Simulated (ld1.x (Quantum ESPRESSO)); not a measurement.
**A TM potential for thorium, from input to tests**

Task: generate the file, and judge it by its errors in other configurations, its logarithmic derivatives, its ghosts and its cutoff.

Program: ld1.x (Quantum ESPRESSO) 7.5. Reference atom: LDA (PW92), scalar-relativistic, spherical and spin-unpolarised. All values are calculated.

### Step 1. The atom and the settings

Typed settings, in words:

| Quantity | Value |
| --- | --- |
| element | thorium (Th, Z = 90) |
| type | norm-conserving Troullier–Martins (Kleinman–Bylander form) |
| frozen core | [Rn] |
| valence charge | 4 |
| reference configuration | 5f0 6d2 7s2 7p0 |
| partial waves | 7s (bound): rc 2.60 bohr; 7p (bound, empty): rc 4.20 bohr; 6d (bound): rc 3.75 bohr; 5f (bound, empty): rc 1.60 bohr |
| local potential | all-electron potential smoothed inside 2.25 bohr (lloc = -2) |
| core correction | a·sin(br)/r model core inside 0.95 bohr |

The outer shells as boxes (Hund's rule for the drawing; the calculation is spin-unpolarised):

```
[Rn] core
5f [  ][  ][  ][  ][  ][  ][  ]
6d [↑ ][↑ ][  ][  ][  ]
7s [↑↓]
7p [  ][  ][  ]
```

An earlier all-electron run gives the scale for the radii.

All-electron outer shells of the reference configuration (LDA (PW92), scalar-relativistic, ld1.x):

```csv
shell,level (eV),outermost node (bohr),outermost maximum (bohr)
6s,-46.17,0.81,1.40
6p,-23.48,0.92,1.67
7s,-4.57,1.82,3.49
5f,-3.99,0.46,1.15
6d,-3.21,1.13,2.43
7p,-1.33,2.27,4.89
```

### Step 2. The generation run

Th.in reads:

```
 &input
   title='Th', zed=90., rel=1, dft='PW', iswitch=3,
   config='[Rn] 5f0 6d2 7s2 7p0',
   nld=4, rlderiv=4.55, eminld=-2.0, emaxld=5.0, deld=0.02
 /
 &inputp
   pseudotype=2, tm=.true., lloc=-2, rcloc=2.25,
   nlcc=.true., rcore=0.95,
   file_pseudopw='Th.UPF', file_wfcaegen='ae.wfc', file_wfcncgen='nc.wfc', file_beta='beta', file_chi='chi'
 /
4
7S  1  0   2.00   0.00  2.60  2.60  0.0
7P  2  1   0.00   0.00  4.20  4.20  0.0
6D  3  2   2.00   0.00  3.75  3.75  0.0
5F  4  3   0.00   0.00  1.60  1.60  0.0
 &test
   configts(1)='5f0 6d2 7s2 7p0'
 /
```

Started as:

```sh
$ ld1.x < Th.in > Th.out
```

What the program wrote to Th.out (without the banner and most projector matrices):

```text
     Program LD1 v.7.5
     --------------------------- All-electron run ----------------------------

     Th
     scalar relativistic calculation

     atomic number is 90.00
     dft =PW   lsd =0 sic =0 latt =0  beta=0.20 tr2=1.0E-14
     Exchange-correlation= PW
                           (   1   4   0   0   0   0   0)
     mesh =1289 r(mesh) =  99.50325 a.u. xmin = -7.00 dx = 0.01250
     1 Ry =  13.60569312 eV, c = 137.03599908

     n l     nl                  e(Ry)          e(Ha)          e(eV)
     1 0     1S 1( 2.00)     -8083.4822     -4041.7411   -109981.3781
     2 0     2S 1( 2.00)     -1499.0391      -749.5196    -20395.4662
     2 1     2P 1( 6.00)     -1254.3361      -627.1680    -17066.1114
     3 0     3S 1( 2.00)      -375.6825      -187.8413     -5111.4212
     3 1     3P 1( 6.00)      -307.4048      -153.7024     -4182.4548
     4 0     4S 1( 2.00)       -94.3929       -47.1964     -1284.2807
     4 1     4P 1( 6.00)       -72.0763       -36.0381      -980.6476
     3 2     3D 1(10.00)      -246.2372      -123.1186     -3350.2279
     5 0     5S 1( 2.00)       -20.8263       -10.4132      -283.3567
     5 1     5P 1( 6.00)       -14.0047        -7.0024      -190.5438
     4 2     4D 1(10.00)       -48.9798       -24.4899      -666.4037
     6 0     6S 1( 2.00)        -3.3934        -1.6967       -46.1700
     5 2     5D 1(10.00)        -6.6861        -3.3430       -90.9687
     4 3     4F 1(14.00)       -24.2337       -12.1169      -329.7169
     6 1     6P 1( 6.00)        -1.7257        -0.8628       -23.4790
     5 3     5F 1( 0.00)        -0.2934        -0.1467        -3.9922
     6 2     6D 1( 2.00)        -0.2357        -0.1178        -3.2067
     7 0     7S 1( 2.00)        -0.3357        -0.1679        -4.5675
     7 1     7P 1( 0.00)        -0.0981        -0.0490        -1.3345

     final scf error:  4.9E-16 reached in  33 iterations

     Etot =  -52868.504400 Ry,  -26434.252200 Ha, -719312.646741 eV

     Ekin =   61681.563467 Ry,   30840.781734 Ha,  839220.423884 eV
     Encl = -133416.599932 Ry,  -66708.299966 Ha,-1815225.316182 eV
     Eh   =   19746.913734 Ry,    9873.456867 Ha,  268670.448389 eV
     Exc  =    -880.381670 Ry,    -440.190835 Ha,  -11978.202833 eV

     normalization and overlap integrals

     s(1S/1S) =  1.000000  <r> =   0.0141  <r2> =    0.0003  r(max) =   0.0084
     s(2S/2S) =  1.000000  <r> =   0.0592  <r2> =    0.0042  r(max) =   0.0498
     s(2P/2P) =  1.000000  <r> =   0.0549  <r2> =    0.0037  r(max) =   0.0423
     s(3S/3S) =  1.000000  <r> =   0.1528  <r2> =    0.0267  r(max) =   0.1405
     s(3P/3P) =  1.000000  <r> =   0.1566  <r2> =    0.0285  r(max) =   0.1441
     s(4S/4S) =  1.000000  <r> =   0.3318  <r2> =    0.1242  r(max) =   0.3167
     s(4P/4P) =  1.000000  <r> =   0.3567  <r2> =    0.1445  r(max) =   0.3371
     s(3D/3D) =  1.000000  <r> =   0.1422  <r2> =    0.0236  r(max) =   0.1165
     s(5S/5S) =  1.000000  <r> =   0.6968  <r2> =    0.5426  r(max) =   0.6621
     s(5P/5P) =  1.000000  <r> =   0.7848  <r2> =    0.6911  r(max) =   0.7318
     s(4D/4D) =  1.000000  <r> =   0.3709  <r2> =    0.1583  r(max) =   0.3371
     s(6S/6S) =  1.000000  <r> =   1.5311  <r2> =    2.6167  r(max) =   1.4017
     s(5D/5D) =  1.000000  <r> =   0.9291  <r2> =    0.9805  r(max) =   0.8396
     s(4F/4F) =  1.000000  <r> =   0.3703  <r2> =    0.1610  r(max) =   0.2975
     s(6P/6P) =  1.000000  <r> =   1.8759  <r2> =    3.9574  r(max) =   1.6698
     s(5F/5F) =  1.000000  <r> =   1.5975  <r2> =    3.2013  r(max) =   1.1476
     s(6D/6D) =  1.000000  <r> =   3.1447  <r2> =   11.6763  r(max) =   2.4295
     s(7S/7S) =  1.000000  <r> =   4.0404  <r2> =   18.4067  r(max) =   3.4910
     s(7P/7P) =  1.000000  <r> =   5.8481  <r2> =   39.0542  r(max) =   4.8924

     ------------------------ End of All-electron run ------------------------

     --------------------- Generating NC pseudopotential ---------------------

      Generating local potential from pseudized AE potential:
      Matching radius rcloc =   2.2500
      Enforcing V''(0)=0 (lloc=-2)

      Local pseudo, rcloc= 2.226 Estimated cut-off energy=     6.45 Ry

      Computing core charge for nlcc:

       r > 0.95 : true rho core
       r < 0.95 : rho core = a sin(br)/r    a=  38.96  b=   2.61

      Integrated core pseudo-charge :  28.26

      Wfc   7S  rcut= 2.586  Using Troullier-Martins method

      Wfc   7P  rcut= 4.159  Using Troullier-Martins method

      Wfc   6D  rcut= 3.763  Using Troullier-Martins method

      Wfc   5F  rcut= 1.608  Using Troullier-Martins method

     ------------------- End of pseudopotential generation -------------------

     [... the all-electron block is printed once more ...]


     Computing logarithmic derivative in   4.56747
     Computing logarithmic derivative in   4.56747
     Computing the partial wave expansion
     R is outside the sphere for l=    0 j= 0.00
     R is outside the sphere for l=    1 j= 0.00
     R is outside the sphere for l=    2 j= 0.00
     R is outside the sphere for l=    3 j= 0.00

     ---------------------- Testing the pseudopotential ----------------------

     Th
     scalar relativistic calculation

     atomic number is 90.00   valence charge is  4.00
     dft =PW   lsd =0 sic =0 latt =0  beta=0.20 tr2=1.0E-14
     mesh =1289 r(mesh) =  99.50325 xmin = -7.00 dx = 0.01250

     n l     nl             e AE (Ry)        e PS (Ry)    De AE-PS (Ry)
     4 3     5F   1( 0.00)       -0.29342       -0.29340       -0.00002
     3 2     6D   1( 2.00)       -0.23569       -0.23569        0.00000
     1 0     7S   1( 2.00)       -0.33570       -0.33570       -0.00000
     2 1     7P   1( 0.00)       -0.09809       -0.09809       -0.00000

     eps = 1.6E-16  iter =  4

     Etot =  -52868.504400 Ry,  -26434.252200 Ha, -719312.646741 eV
     Etotps =   -59.549107 Ry,     -29.774554 Ha,    -810.206876 eV

     Ekin =       3.109724 Ry,       1.554862 Ha,      42.309955 eV
     Encl =     -10.682750 Ry,      -5.341375 Ha,    -145.346225 eV
     Ehrt =       4.013735 Ry,       2.006867 Ha,      54.609647 eV
     Ecxc =     -56.943528 Ry,     -28.471764 Ha,    -774.756170 eV
     (Ecc =     -54.627448 Ry,     -27.313724 Ha,    -743.244290 eV)
     Epseu=       0.953712 Ry,       0.476856 Ha,      12.975917 eV

     ---------------------- End of pseudopotential test ----------------------
```

Run time: 3.1 s. Hardware: 1 thread of Neoverse-V1, shared host. (Generation and the later configuration tests together.)

Partial waves on a coarse radial grid (AE all-electron, PS pseudo):

| r (bohr) | 7p AE | 7p PS |
| --- | --- | --- |
| 0.210 | -0.0481 | 0.0015 |
| 0.420 | 0.0180 | 0.0059 |
| 0.630 | 0.1275 | 0.0133 |
| 0.840 | 0.0415 | 0.0234 |
| 1.050 | -0.0911 | 0.0362 |
| 1.260 | -0.1803 | 0.0516 |
| 1.470 | -0.2084 | 0.0693 |
| 1.680 | -0.1868 | 0.0895 |
| 1.890 | -0.1330 | 0.1120 |
| 2.100 | -0.0620 | 0.1370 |
| 2.310 | 0.0151 | 0.1646 |
| 2.520 | 0.0914 | 0.1950 |
| 2.730 | 0.1627 | 0.2281 |
| 2.940 | 0.2267 | 0.2634 |
| 3.150 | 0.2825 | 0.3002 |
| 3.360 | 0.3300 | 0.3367 |
| 3.570 | 0.3693 | 0.3710 |
| 3.780 | 0.4009 | 0.4011 |
| 3.990 | 0.4255 | 0.4255 |
| 4.200 | 0.4438 | 0.4438 |
| 4.410 | 0.4563 | 0.4563 |
| 4.620 | 0.4639 | 0.4639 |
| 4.830 | 0.4671 | 0.4671 |
| 5.040 | 0.4665 | 0.4665 |
| 5.250 | 0.4627 | 0.4627 |
| 5.460 | 0.4561 | 0.4561 |

[end of part 1 of 2]
